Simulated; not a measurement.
# Hf2Te3: a trial structure relaxed, part 2 of 4

Aim: relax Hf2Te3 from this start, Mg3P2 type (Pn-3m, No. 224), and see where it ends.

DFT PBE, scalar-relativistic, plane waves, PAW.

## 3. Coarse relaxation

input.yaml: that of step 2 with these lines changed.

```diff
@@ -29 +29,6 @@
   eigenvalues: true
+relax:
+  adjacent_minimum: "off"
+  f_tol: 0.04
+  max_steps: 70
+  cell: { stress_tol: 0.4 }
```

On the command line:

```console
> dft run input.yaml --threads 1 --pin off --max-ram 2560MiB --backend cpu --events-out ev --progress --plain --runs-dir out
```

Log:

```text
Warning: RAYON_NUM_THREADS=1 ignored (pool sized by the plan → 1); use --threads N
Engine: dft, x86_64-unknown-linux-gnu
Pseudopotentials: kind: paw
Pseudopotential: Hf, paw, valence charge 26, recommended cutoff 420 eV (normal), Hf.paw
Pseudopotential: Te, paw, valence charge 16, recommended cutoff 420 eV (normal), Te.paw
Functional definition: PBE
  parameter kappa = 0.804
  parameter beta = 0.06672455060314922
  exchange = pbe_x(kappa = kappa, mu = beta*pi^2/3)
  correlation = pbe_c(beta = beta)
Crystal: 10 atoms, lattice volume = 300.648 Å³
Basis set: ecut = 420 eV, 5887 PW (Γ), exchange–correlation on 90×90×90 points (8 copies of the dense FFT grid, shifted against one another)
Bands: 120, of which v1, the nominal top of the filled ones, is band 100 counted from 1 (99 counted from 0)
Symmetry: 48 space group operations
Space group: Pn-3m (ITA 224), of the structure as read, at distance tolerance 6.7e-5 Å
k-points: 10 of 64
Non-local potential: Hf, projectors of the file, l = 0: 3, l = 1: 2, l = 2: 2, l = 3: 3
Non-local potential: Te, projectors of the file, l = 0: 2, l = 1: 2, l = 2: 2, l = 3: 2
PAW form: soft (Blöchl's): semilocal exchange-correlation on the pseudo side does not see the compensation charge
PAW one-centre angular grid: Hf, 590 points (default); XC on 64 Gauss nodes
PAW one-centre angular grid: Te, 590 points (default); XC on 64 Gauss nodes
Initial density: superposition of atomic densities (neutral atoms: chi_scale 0, normalization atom), corrected by the library's trained network
Initial wavefunctions: pseudopotential atomic-orbital guess
Functional: x = pbe(κ = 0.804, μ = 0.2195149727645171), c = pbe(β = 0.06672455060314922)
SCF iter   1: F=—  HF=-104765.240939 eV  |F-HF|=—  |Δ(HF+E_count)|=         —  Δρ=6.65e-3  dr2=2.07e-1  ethr=1.77e-3  ⟨swp⟩=5.9  Hψ=4165  notcnv=0  defer=5
preconditioner: auto → LDOS  [metal: Δε(μ)=0.014 eV  Ē_g=11.380 eV  σ=0.100 eV  W_gap=0.08  n_scr=80 (ndim 8)  ℏωp=22.3 eV  f_vac=0.114  D(μ)=9.94/eV (n_scr^D=80)  β→1.0]
SCF iter   2: F=—  HF=-104765.207568 eV  |F-HF|=—  |Δ(HF+E_count)|=   3.34e-2  Δρ=1.67e-3  dr2=5.86e-3  ethr=1.04e-4  ⟨swp⟩=2.0  Hψ=1655  notcnv=0  defer=79
SCF iter   3: F=—  HF=-104765.209841 eV  |F-HF|=—  |Δ(HF+E_count)|=   2.27e-3  Δρ=4.98e-4  dr2=1.85e-3  ethr=2.93e-6  ⟨swp⟩=2.0  Hψ=2109  notcnv=0  defer=79
SCF iter   4: F=—  HF=-104765.209553 eV  |F-HF|=—  |Δ(HF+E_count)|=   2.88e-4  Δρ=1.91e-4  dr2=1.53e-4  ethr=9.26e-7  ⟨swp⟩=2.0  Hψ=2075  notcnv=0  defer=79
SCF iter   5: F=—  HF=-104765.209470 eV  |F-HF|=—  |Δ(HF+E_count)|=   8.34e-5  Δρ=7.23e-5  dr2=1.24e-5  ethr=7.64e-8  ⟨swp⟩=2.0  Hψ=2117  notcnv=0  defer=79
SCF iter   6: F=—  HF=-104765.209387 eV  |F-HF|=—  |Δ(HF+E_count)|=   8.34e-5  Δρ=2.01e-5  dr2=1.51e-6  ethr=6.18e-9  ⟨swp⟩=2.0  Hψ=2115  notcnv=0  defer=79
SCF iter   7: F=—  HF=-104765.209387 eV  |F-HF|=—  |Δ(HF+E_count)|=   7.83e-7  Δρ=7.79e-6  dr2=3.33e-7  ethr=7.55e-10  ⟨swp⟩=2.4  Hψ=1699  notcnv=0  defer=79
SCF iter   8: F=-104765.209387 eV  HF=-104765.209387 eV  |F-HF|=2.01e-8  |Δ(HF+E_count)|=   9.37e-8  Δρ=2.44e-6  dr2=3.08e-8  ethr=5.00e-11  ⟨swp⟩=10.7  Hψ=5012  notcnv=0
SCF 1 converged in 8 iterations: F = -104765.209387 eV  dr2 = 3.08e-8
relax step   1: F+E_penalty+E_count = -104765.20938741 eV  Δ(F+E_penalty+E_count) = +0.000e0 eV  max|allowed force component| = 4.192e-19 eV/Å  Δτ_max = 0.0000 Å  P = +5.794 GPa  Ω = 300.648 Å³  (8 SCF iters, dr2 threshold 1.00e-7 eV, accepted)
Crystal: 10 atoms, lattice volume = 346.797 Å³
Basis set: ecut = 420 eV, 6763 PW (Γ), exchange–correlation on 90×90×90 points (8 copies of the dense FFT grid, shifted against one another)
Initial density: handed on by an earlier stage of this run
Initial wavefunctions: those handed on with the density
iter 1 solved again at ethr=1.14e-3 eV; its pass at ethr=3.10e-3 eV (dr2=2.28e0 eV) is discarded
SCF iter   1: F=—  HF=-104766.006669 eV  |F-HF|=—  |Δ(HF+E_count)|=         —  Δρ=1.52e-2  dr2=2.28e0  ethr=1.14e-3  ⟨swp⟩=1.3  Hψ=6317  notcnv=0
preconditioner: auto → LDOS  [metal: Δε(μ)=0.014 eV  Ē_g=11.042 eV  σ=0.100 eV  W_gap=0.08  n_scr=80 (ndim 8)  ℏωp=20.7 eV  f_vac=0.148  D(μ)=10.77/eV (n_scr^D=80)  β→1.0]
SCF iter   2: F=—  HF=-104765.565080 eV  |F-HF|=—  |Δ(HF+E_count)|=   4.42e-1  Δρ=8.47e-3  dr2=3.80e-1  ethr=1.14e-3  ⟨swp⟩=3.7  Hψ=1977  notcnv=0  defer=2
SCF iter   3: F=—  HF=-104765.497061 eV  |F-HF|=—  |Δ(HF+E_count)|=   6.80e-2  Δρ=2.67e-3  dr2=6.10e-2  ethr=1.90e-4  ⟨swp⟩=2.0  Hψ=2111  notcnv=0  defer=75
SCF iter   4: F=—  HF=-104765.481515 eV  |F-HF|=—  |Δ(HF+E_count)|=   1.55e-2  Δρ=1.21e-3  dr2=5.68e-3  ethr=3.05e-5  ⟨swp⟩=2.0  Hψ=1856  notcnv=0  defer=75
SCF iter   5: F=—  HF=-104765.479044 eV  |F-HF|=—  |Δ(HF+E_count)|=   2.47e-3  Δρ=3.53e-4  dr2=6.93e-4  ethr=2.84e-6  ⟨swp⟩=2.0  Hψ=2116  notcnv=0  defer=75
SCF iter   6: F=—  HF=-104765.479140 eV  |F-HF|=—  |Δ(HF+E_count)|=   9.64e-5  Δρ=9.64e-5  dr2=4.36e-5  ethr=3.46e-7  ⟨swp⟩=2.0  Hψ=1420  notcnv=0  defer=83
SCF iter   7: F=—  HF=-104765.479178 eV  |F-HF|=—  |Δ(HF+E_count)|=   3.80e-5  Δρ=2.66e-5  dr2=2.31e-6  ethr=2.18e-8  ⟨swp⟩=2.0  Hψ=2140  notcnv=0  defer=83
SCF iter   8: F=-104765.479180 eV  HF=-104765.479180 eV  |F-HF|=5.07e-8  |Δ(HF+E_count)|=   1.99e-6  Δρ=6.75e-6  dr2=1.56e-7  ethr=5.00e-10  ⟨swp⟩=11.2  Hψ=6334  notcnv=0
SCF 2 converged in 8 iterations: F = -104765.479180 eV  dr2 = 1.56e-7
relax step   2: F+E_penalty+E_count = -104765.47918026 eV  Δ(F+E_penalty+E_count) = -2.698e-1 eV  max|allowed force component| = 1.018e-18 eV/Å  Δτ_max = 0.0000 Å  P = -2.781 GPa  Ω = 346.797 Å³  energy of the carried Pulay correction = -8.328e-3 eV  (8 SCF iters, dr2 threshold 1.00e-6 eV, accepted)
Crystal: 10 atoms, lattice volume = 330.351 Å³
Basis set: ecut = 420 eV, 6451 PW (Γ), exchange–correlation on 90×90×90 points (8 copies of the dense FFT grid, shifted against one another)
iter 1 solved again at ethr=1.05e-4 eV; its pass at ethr=3.10e-3 eV (dr2=2.10e-1 eV) is discarded
SCF iter   1: F=—  HF=-104765.702264 eV  |F-HF|=—  |Δ(HF+E_count)|=         —  Δρ=4.84e-3  dr2=2.07e-1  ethr=1.05e-4  ⟨swp⟩=1.2  Hψ=5118  notcnv=0
preconditioner: auto → LDOS  [metal: Δε(μ)=0.063 eV  Ē_g=11.251 eV  σ=0.100 eV  W_gap=0.32  n_scr=80 (ndim 8)  ℏωp=21.2 eV  f_vac=0.125  D(μ)=10.42/eV (n_scr^D=80)  β→1.0]
SCF iter   2: F=—  HF=-104765.660222 eV  |F-HF|=—  |Δ(HF+E_count)|=   4.20e-2  Δρ=2.55e-3  dr2=2.99e-2  ethr=1.04e-4  ⟨swp⟩=2.4  Hψ=1664  notcnv=0
SCF iter   3: F=—  HF=-104765.653828 eV  |F-HF|=—  |Δ(HF+E_count)|=   6.39e-3  Δρ=6.63e-4  dr2=2.70e-3  ethr=1.50e-5  ⟨swp⟩=2.0  Hψ=2181  notcnv=0
SCF iter   4: F=—  HF=-104765.653557 eV  |F-HF|=—  |Δ(HF+E_count)|=   2.72e-4  Δρ=2.33e-4  dr2=3.13e-4  ethr=1.35e-6  ⟨swp⟩=2.0  Hψ=2155  notcnv=0
SCF iter   5: F=—  HF=-104765.653373 eV  |F-HF|=—  |Δ(HF+E_count)|=   1.83e-4  Δρ=6.07e-5  dr2=1.03e-5  ethr=1.56e-7  ⟨swp⟩=2.0  Hψ=2197  notcnv=0
SCF iter   6: F=—  HF=-104765.653365 eV  |F-HF|=—  |Δ(HF+E_count)|=   8.68e-6  Δρ=3.27e-5  dr2=4.18e-6  ethr=5.00e-10  ⟨swp⟩=7.6  Hψ=6348  notcnv=0
SCF iter   7: F=-104765.653367 eV  HF=-104765.653366 eV  |F-HF|=3.12e-7  |Δ(HF+E_count)|=   1.51e-6  Δρ=8.83e-6  dr2=3.32e-7  ethr=5.00e-10  ⟨swp⟩=3.1  Hψ=5295  notcnv=0
SCF 3 converged in 7 iterations: F = -104765.653367 eV  dr2 = 3.32e-7
relax step   3: F+E_penalty+E_count = -104765.65336655 eV  Δ(F+E_penalty+E_count) = -1.742e-1 eV  max|allowed force component| = 5.800e-19 eV/Å  Δτ_max = 0.0000 Å  P = -0.449 GPa  Ω = 330.351 Å³  energy of the carried Pulay correction = -5.499e-3 eV  (7 SCF iters, dr2 threshold 1.00e-6 eV, accepted)
[... 11 lines left out ...]
relax step   4: F+E_penalty+E_count = -104765.65763959 eV  Δ(F+E_penalty+E_count) = -4.273e-3 eV  max|allowed force component| = 9.613e-19 eV/Å  Δτ_max = 0.0000 Å  P = +0.050 GPa  Ω = 327.367 Å³  energy of the carried Pulay correction = -4.970e-3 eV  (6 SCF iters, dr2 threshold 5.03e-7 eV, accepted)
Basis set: ecut = 420 eV, 6403 PW (Γ), exchange–correlation on 96×96×96 points (8 copies of the dense FFT grid, shifted against one another)
Initial wavefunctions: pseudopotential atomic-orbital guess (no wavefunctions were taken with the density)
iter 1 solved again at ethr=1.11e-7 eV; its pass at ethr=3.10e-3 eV (dr2=2.22e-4 eV) is discarded
SCF iter   1: F=—  HF=-104765.656265 eV  |F-HF|=—  |Δ(HF+E_count)|=         —  Δρ=3.28e-4  dr2=1.18e-5  ethr=1.11e-7  ⟨swp⟩=3.9  Hψ=7451  notcnv=0
preconditioner: auto → LDOS  [metal: Δε(μ)=0.075 eV  Ē_g=11.234 eV  σ=0.100 eV  W_gap=0.39  n_scr=80 (ndim 8)  ℏωp=21.3 eV  f_vac=0.126  D(μ)=9.87/eV (n_scr^D=80)  β→1.0]
SCF iter   2: F=—  HF=-104765.662120 eV  |F-HF|=—  |Δ(HF+E_count)|=   5.85e-3  Δρ=6.10e-5  dr2=8.84e-6  ethr=5.91e-9  ⟨swp⟩=2.8  Hψ=2376  notcnv=0
SCF iter   3: F=—  HF=-104765.662103 eV  |F-HF|=—  |Δ(HF+E_count)|=   1.65e-5  Δρ=2.28e-5  dr2=1.75e-6  ethr=4.42e-9  ⟨swp⟩=2.4  Hψ=2295  notcnv=0
SCF iter   4: F=—  HF=-104765.662102 eV  |F-HF|=—  |Δ(HF+E_count)|=   1.70e-6  Δρ=3.73e-6  dr2=6.77e-8  ethr=8.77e-10  ⟨swp⟩=2.0  Hψ=2209  notcnv=0
SCF iter   5: F=—  HF=-104765.662102 eV  |F-HF|=—  |Δ(HF+E_count)|=   1.26e-8  Δρ=1.04e-6  dr2=7.34e-9  ethr=3.38e-11  ⟨swp⟩=2.0  Hψ=2210  notcnv=0
SCF iter   6: F=-104765.662102 eV  HF=-104765.662102 eV  |F-HF|=2.62e-10  |Δ(HF+E_count)|=   1.29e-8  Δρ=3.32e-7  dr2=7.91e-10  ethr=3.20e-12  ⟨swp⟩=5.8  Hψ=3947  notcnv=0
SCF 5 converged in 6 iterations: F = -104765.662102 eV  dr2 = 7.91e-10
relax step   5: F+E_penalty+E_count = -104765.66210170 eV  Δ(F+E_penalty+E_count) = -4.462e-3 eV  max|allowed force component| = 9.595e-19 eV/Å  Δτ_max = 0.0000 Å  P = +0.044 GPa  Ω = 327.367 Å³  stress off target by 4.44e-2 GPa  SCF on the basis re-selected at this cell (its energy is not comparable with the rows above)  (6 SCF iters)
basis re-selected at this cell: Δ(F+E_penalty+E_count) = -4.462e-3 eV, ΔP = -0.006 GPa vs the last step (what re-selecting the basis moved, of the pressure what is left beyond the Pulay correction that the steps carried, after the strain that the cell walked since its last selection, with what the two solves' SCF thresholds leave and, on support functions, any second-order correction that the steps lacked; it is no measure of the basis error at this ecutwfc). The dense FFT grid was sized anew with the basis: this SCF ran on 48×48×48 points, the steps before it on 45×45×45, so part of this shift can come from that change (see relax.cell in the input reference). This SCF's stress stands 4.44e-2 GPa from its target on what of the cell is left free (relax.cell.stress_tol is 4.00e-1 GPa) and its largest allowed force component is 9.60e-19 eV/Å (relax.f_tol is 4.00e-2 eV/Å): within both
SCF converged after 6 iterations
Free energy (F): -104765.662102 eV
Harris-Foulkes:  -104765.662102 eV  (|F-HF|=2.62e-10)
Internal energy: -104765.612792 eV  (E = F + TS)
E sigma→0 (E₀):  -104765.637447 eV
Entropy (-TS):   -0.049310 eV (-4.931 meV/atom)
Fermi energy:    11.232856 eV
--- Per-component energies (eV) ---
  E_band       = -2302.888236
  E_kinetic    = 2767.805969
  E_local      = -35875.413886  (includes V_loc(G=0)·N_el)
  E_nonlocal   = -6839.723645
  E_hartree    = 17951.599203
  E_xc         = -1939.212275
  E_vxc        = -1681.231491  (∫ρ·V_xc dr)
  E_paw        = -55680.573891  (= ΣΔE_a)
  E_vpaw       = 3422.472366  (= ΣTr[D̂ρ^β])
  E_aug_tail   = -0.001026  (compensation charges beyond the density's cutoff)
  E_ewald      = -25150.093240
  E_smearing   = -0.049310  (= −TS)
  E_closure    = 0.000000  (closes the sum)
  Σ components = -104765.662102   (vs F -104765.662102, Δ=0.00e0)
--- Forces (eV/Å), atoms counted from 1 ---
  atom   1  Hf    -0.00000000    -0.00000000     0.00000000
  atom   2  Hf     0.00000000     0.00000000    -0.00000000
  atom   3  Hf    -0.00000000    -0.00000000    -0.00000000
  atom   4  Hf     0.00000000    -0.00000000     0.00000000
  atom   5  Te     0.00000000     0.00000000     0.00000000
  atom   6  Te    -0.00000000    -0.00000000    -0.00000000
  atom   7  Te     0.00000000     0.00000000     0.00000000
  atom   8  Te    -0.00000000     0.00000000    -0.00000000
  atom   9  Te    -0.00000000    -0.00000000    -0.00000000
  atom  10  Te     0.00000000    -0.00000000     0.00000000
  max |Σ_I F_I| component: 1.08e-19 eV/Å
--- Stress (GPa, compression-positive) ---
        0.044378      -0.000000       0.000000
       -0.000000       0.044378      -0.000000
        0.000000      -0.000000       0.044378
  P = ⅓ Tr σ = 0.0444 GPa (0.444 kbar)
--- Band table (eV; the first three rows and the last of 10) ---
  k-point 0: bands = ["-52.3320", "-52.3319", "-52.3319", "-52.3319", "-26.0957", "-26.0901", "-26.0901", "-26.0883", "-26.0883", "-26.0883", "-26.0850", "-26.0850", "-26.0850", "-26.0805", "-26.0805", "-26.0805", "-26.0790", "-26.0790", "-26.0780", "-26.0780", "-26.0780", "-26.0751", "-26.0751", "-26.0751", "-26.0748", "-26.0748", "-26.0748", "-26.0738", "-26.0616", "-26.0601", "-26.0601", "-26.0578", "-26.0578", "-26.0557", "-21.0246", "-21.0197", "-21.0197", "-21.0197", "-20.9249", "-20.9249", "-20.9132", "-20.9132", "-20.9132", "-20.9083", "-20.9083", "-20.9083", "-2.3339", "-2.3339", "-2.3329", "-2.3284", "-2.3284", "-2.3284", "-2.3251", "-2.3251", "-2.3251", "-2.3248", "-2.3248", "-2.3248", "-2.3132", "-2.3132", "-2.3092", "-2.3092", "-2.3092", "-2.3075", "-2.3075", "-2.3075", "-2.2733", "-2.2575", "-2.2575", "-2.2575", "-2.2557", "-2.2552", "-2.2552", "-2.2552", "-1.9933", "-0.8688", "-0.8688", "-0.0404", "-0.0404", "0.7556", "4.8035", "4.8035", "4.8035", "6.3305", "6.3305", "6.3305", "7.2086", "7.2086", "7.2086", "8.1498", "8.1498", "8.1498", "9.5185", "9.5185", "9.5185", "9.7801", "10.4642", "10.4642", "10.4642", "11.2488", "11.2488", "11.4632", "11.4632", "11.4632", "11.9758", "11.9758", "11.9758", "12.0643", "12.0643", "12.0643", "12.0799", "13.4050", "13.4050", "13.9591", "14.6715", "14.6715", "14.6715", "14.8406", "14.8406", "14.8406"]
  k-point 1: bands = ["-52.3320", "-52.3319", "-52.3319", "-52.3319", "-26.0940", "-26.0904", "-26.0879", "-26.0872", "-26.0872", "-26.0869", "-26.0855", "-26.0848", "-26.0848", "-26.0803", "-26.0803", "-26.0802", "-26.0794", "-26.0784", "-26.0782", "-26.0782", "-26.0767", "-26.0757", "-26.0757", "-26.0756", "-26.0756", "-26.0750", "-26.0748", "-26.0731", "-26.0629", "-26.0624", "-26.0602", "-26.0598", "-26.0578", "-26.0570", "-21.0239", "-21.0204", "-21.0196", "-21.0196", "-20.9232", "-20.9225", "-20.9149", "-20.9127", "-20.9127", "-20.9107", "-20.9088", "-20.9088", "-2.3332", "-2.3322", "-2.3320", "-2.3293", "-2.3284", "-2.3284", "-2.3271", "-2.3259", "-2.3251", "-2.3251", "-2.3248", "-2.3248", "-2.3131", "-2.3124", "-2.3111", "-2.3091", "-2.3091", "-2.3084", "-2.3077", "-2.3077", "-2.2715", "-2.2609", "-2.2575", "-2.2575", "-2.2556", "-2.2552", "-2.2552", "-2.2552", "-1.8470", "-1.0521", "-0.7715", "-0.1930", "0.0315", "0.5520", "4.9427", "4.9427", "5.4623", "6.0971", "6.0971", "6.7783", "7.2736", "7.2736", "7.3572", "7.7493", "7.8736", "7.8736", "9.0331", "9.6226", "9.7080", "9.7080", "10.2487", "10.6501", "10.9133", "10.9133", "11.3385", "11.3839", "11.3839", "11.4720", "11.6303", "11.8487", "12.0191", "12.0191", "12.1518", "12.1518", "12.8677", "13.3926", "13.5250", "13.9946", "13.9946", "14.0308", "14.3649", "14.6606", "14.6606", "14.8770"]
  k-point 2: bands = ["-52.3320", "-52.3320", "-52.3319", "-52.3319", "-26.0915", "-26.0915", "-26.0867", "-26.0867", "-26.0854", "-26.0854", "-26.0853", "-26.0853", "-26.0816", "-26.0816", "-26.0797", "-26.0797", "-26.0793", "-26.0793", "-26.0786", "-26.0786", "-26.0765", "-26.0765", "-26.0762", "-26.0762", "-26.0749", "-26.0749", "-26.0700", "-26.0700", "-26.0692", "-26.0692", "-26.0603", "-26.0603", "-26.0577", "-26.0577", "-21.0221", "-21.0221", "-21.0196", "-21.0196", "-20.9190", "-20.9190", "-20.9166", "-20.9166", "-20.9120", "-20.9120", "-20.9095", "-20.9095", "-2.3315", "-2.3315", "-2.3301", "-2.3301", "-2.3284", "-2.3284", "-2.3284", "-2.3284", "-2.3250", "-2.3250", "-2.3249", "-2.3249", "-2.3125", "-2.3125", "-2.3104", "-2.3104", "-2.3088", "-2.3088", "-2.3080", "-2.3080", "-2.2668", "-2.2668", "-2.2575", "-2.2575", "-2.2554", "-2.2554", "-2.2552", "-2.2552", "-1.4708", "-1.4708", "-0.5086", "-0.5086", "0.2393", "0.2393", "5.1625", "5.1625", "5.7910", "5.7910", "6.8295", "6.8295", "7.3648", "7.3648", "7.6262", "7.6262", "7.8785", "7.8785", "7.9821", "7.9821", "9.9393", "9.9393", "10.9218", "10.9218", "11.0346", "11.0346", "11.1419", "11.1419", "11.5351", "11.5351", "11.5753", "11.5753", "12.1145", "12.1145", "12.2507", "12.2507", "13.4610", "13.4610", "13.4865", "13.4865", "13.6681", "13.6681", "14.3730", "14.3730", "14.7376", "14.7376"]
  k-point 9: bands = ["-52.3319", "-52.3319", "-52.3319", "-52.3319", "-26.0844", "-26.0844", "-26.0816", "-26.0816", "-26.0816", "-26.0815", "-26.0811", "-26.0811", "-26.0809", "-26.0792", "-26.0792", "-26.0792", "-26.0785", "-26.0785", "-26.0785", "-26.0782", "-26.0782", "-26.0782", "-26.0759", "-26.0759", "-26.0759", "-26.0758", "-26.0758", "-26.0758", "-26.0675", "-26.0675", "-26.0675", "-26.0674", "-26.0674", "-26.0674", "-21.0243", "-21.0199", "-21.0199", "-21.0199", "-20.9225", "-20.9225", "-20.9225", "-20.9093", "-20.9093", "-20.9092", "-20.9092", "-20.9092", "-2.3335", "-2.3335", "-2.3335", "-2.3295", "-2.3270", "-2.3270", "-2.3270", "-2.3249", "-2.3249", "-2.3249", "-2.3244", "-2.3244", "-2.3115", "-2.3115", "-2.3115", "-2.3096", "-2.3096", "-2.3076", "-2.3076", "-2.3076", "-2.2639", "-2.2639", "-2.2639", "-2.2569", "-2.2557", "-2.2557", "-2.2557", "-2.2539", "-0.8988", "-0.8988", "-0.8988", "-0.5056", "-0.5056", "-0.5056", "5.7439", "6.8911", "6.9689", "6.9689", "6.9689", "7.1530", "7.1530", "7.1530", "7.3378", "7.3378", "8.2393", "8.2393", "8.2393", "8.3948", "8.3948", "8.3948", "8.6406", "8.6406", "10.9215", "10.9215", "10.9215", "10.9826", "11.4288", "11.4288", "11.5890", "11.5890", "11.5890", "12.0968", "12.0968", "12.0968", "13.3646", "13.3646", "13.3646", "14.0325", "14.0325", "14.0325", "15.3330", "15.3330", "15.3330", "15.3470"]
--- Relaxed structure (4 steps of the walk, 4 accepted, 1 SCFs on fresh bases) ---
  F+E_penalty+E_count = -104765.66210170 eV   max|allowed force component| = 9.595e-19 eV/Å   (the final SCF, on the basis selected at the relaxed cell)
  cell:  # Å, volume = 327.3670 Å³
    - [6.891995225777023, -9.62964972193618e-34, 9.629649721936181e-34]
    - [-1.3481509610710651e-33, 6.891995225777023, 0.0]
    - [1.7333369499485123e-33, 0.0, 6.891995225777023]
  atoms:
    - { symbol: Hf, position: [0.25, 0.25, 0.25] }
    - { symbol: Hf, position: [0.25, 0.75, 0.75] }
    - { symbol: Hf, position: [0.75, 0.75, 0.25] }
    - { symbol: Hf, position: [0.75, 0.25, 0.75] }
    - { symbol: Te, position: [-3.672602839867056e-34, 0.5, 0.5] }
    - { symbol: Te, position: [-1.1690548716553172e-34, 0.5, 4.637441959895114e-34] }
    - { symbol: Te, position: [0.5, 1.5259645190962837e-34, 0.5] }
    - { symbol: Te, position: [-2.774200458929829e-34, 1.238475757196371e-34, 0.5] }
    - { symbol: Te, position: [0.5, -4.145846237281258e-35, -3.915348706627285e-34] }
    - { symbol: Te, position: [0.5, 0.5, -7.05057532078261e-35] }
```

Run time: 3.8 min. Hardware: 1 thread of an x86-64 CPU, shared host; peak memory 0.77 GiB.

Step by step:

| step | E - E(step 1) (eV/cell) | largest force component (eV/Å) | pressure (GPa) | volume (Å³) |
| --- | --- | --- | --- | --- |
| 1 | 0.0000 | 0.0000 | 5.79 | 300.65 |
| 2 | -0.2698 | 0.0000 | -2.78 | 346.80 |
| 3 | -0.4440 | 0.0000 | -0.45 | 330.35 |
| 4 | -0.4483 | 0.0000 | 0.05 | 327.37 |
| 5 | -0.4527 | 0.0000 | 0.04 | 327.37 |

Step 1 is the start. Step 5 repeats the geometry before it on a plane-wave basis chosen anew for that cell, so its energy need not be comparable with the rows above.

|  | before | after | change |
| --- | --- | --- | --- |
| a (Å) | 6.699 | 6.892 | +2.9 % |
| b (Å) | 6.699 | 6.892 | +2.9 % |
| c (Å) | 6.699 | 6.892 | +2.9 % |
| volume (Å³/atom) | 30.06 | 32.74 | +8.9 % |
| shortest distance (Å) | 2.901 | 2.984 | +2.9 % |
| space group (0.01 Å) | Pn-3m | Pn-3m | same |

The run keeps the 48 symmetry operations of the start, so it could not have lowered the symmetry.

[end of part 2 of 4]
